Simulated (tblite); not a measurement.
# C5H16AsBO: the cost of one run

The runs use tblite 0.8.0 and PySCF 2.14.0, with density-fitted response routines of our own; the level of theory stands in each step. All values are computed, except where a source is named. Atoms are numbered from 0 throughout.

## Step 1: Starting geometry

24 atoms, charge 0, multiplicity 1; geometry from: force field or distance geometry start.

Bonds of the start (Å): C0–C1 1.50, C1–C2 1.53, C2–B3 1.59, B3–O4 1.45, B3–As5 2.03, As5–C6 1.99, C6–C7 1.50, C0–H8 1.12, C0–H9 1.13, C0–H10 1.10, C1–H11 1.13, C1–H12 1.09, C2–H13 1.10, C2–H14 1.09, B3–H15 1.20, O4–H16 0.98, As5–H17 1.57, As5–H18 1.58, C6–H19 1.12, C6–H20 1.11, C7–H21 1.10, C7–H22 1.12, C7–H23 1.11.

## Step 2: Optimising the geometry with GFN2-xTB

The job: settings as JSON, then the geometry in Å.

```
{"job": {"kind": "relax", "xc": "GFN2-xTB", "basis": "xTB"}, "charge": 0, "multiplicity": 1}
C     -3.888300     0.315600     0.185900
C     -2.512000     0.388400    -0.406200
C     -1.593000    -0.735900     0.063600
B     -0.183500    -0.519000    -0.644900
O     -0.292300     0.460300    -1.705200
As     1.259400     0.047100     0.662000
C      3.008800    -0.742100     0.144600
C      3.898800     0.374000    -0.315800
H     -4.056600     1.234400     0.812100
H     -4.623100     0.356700    -0.669800
H     -4.059200    -0.584000     0.797900
H     -2.030800     1.340600    -0.048700
H     -2.617200     0.450100    -1.492700
H     -1.441100    -0.589500     1.146000
H     -1.987100    -1.723100    -0.166400
H      0.186500    -1.548800    -1.136400
H     -0.075000     1.370000    -1.412800
H      0.933600    -0.568100     2.065000
H      1.443800     1.610500     0.766200
H      3.447500    -1.322500     0.992500
H      2.818900    -1.471000    -0.671100
H      3.562300     0.697200    -1.308500
H      3.865200     1.210700     0.423500
H      4.922700    -0.031800    -0.406400
```

Run with:

```sh
$ OMP_NUM_THREADS=1 python probes_run.py task.json out
```

This one command runs all jobs of the session in turn.

**Question.** How long does this first job take on 1 thread of Arm Neoverse V2, shared host, and how much memory does it need?

About 2.1 s, with a peak of 0.18 GiB.
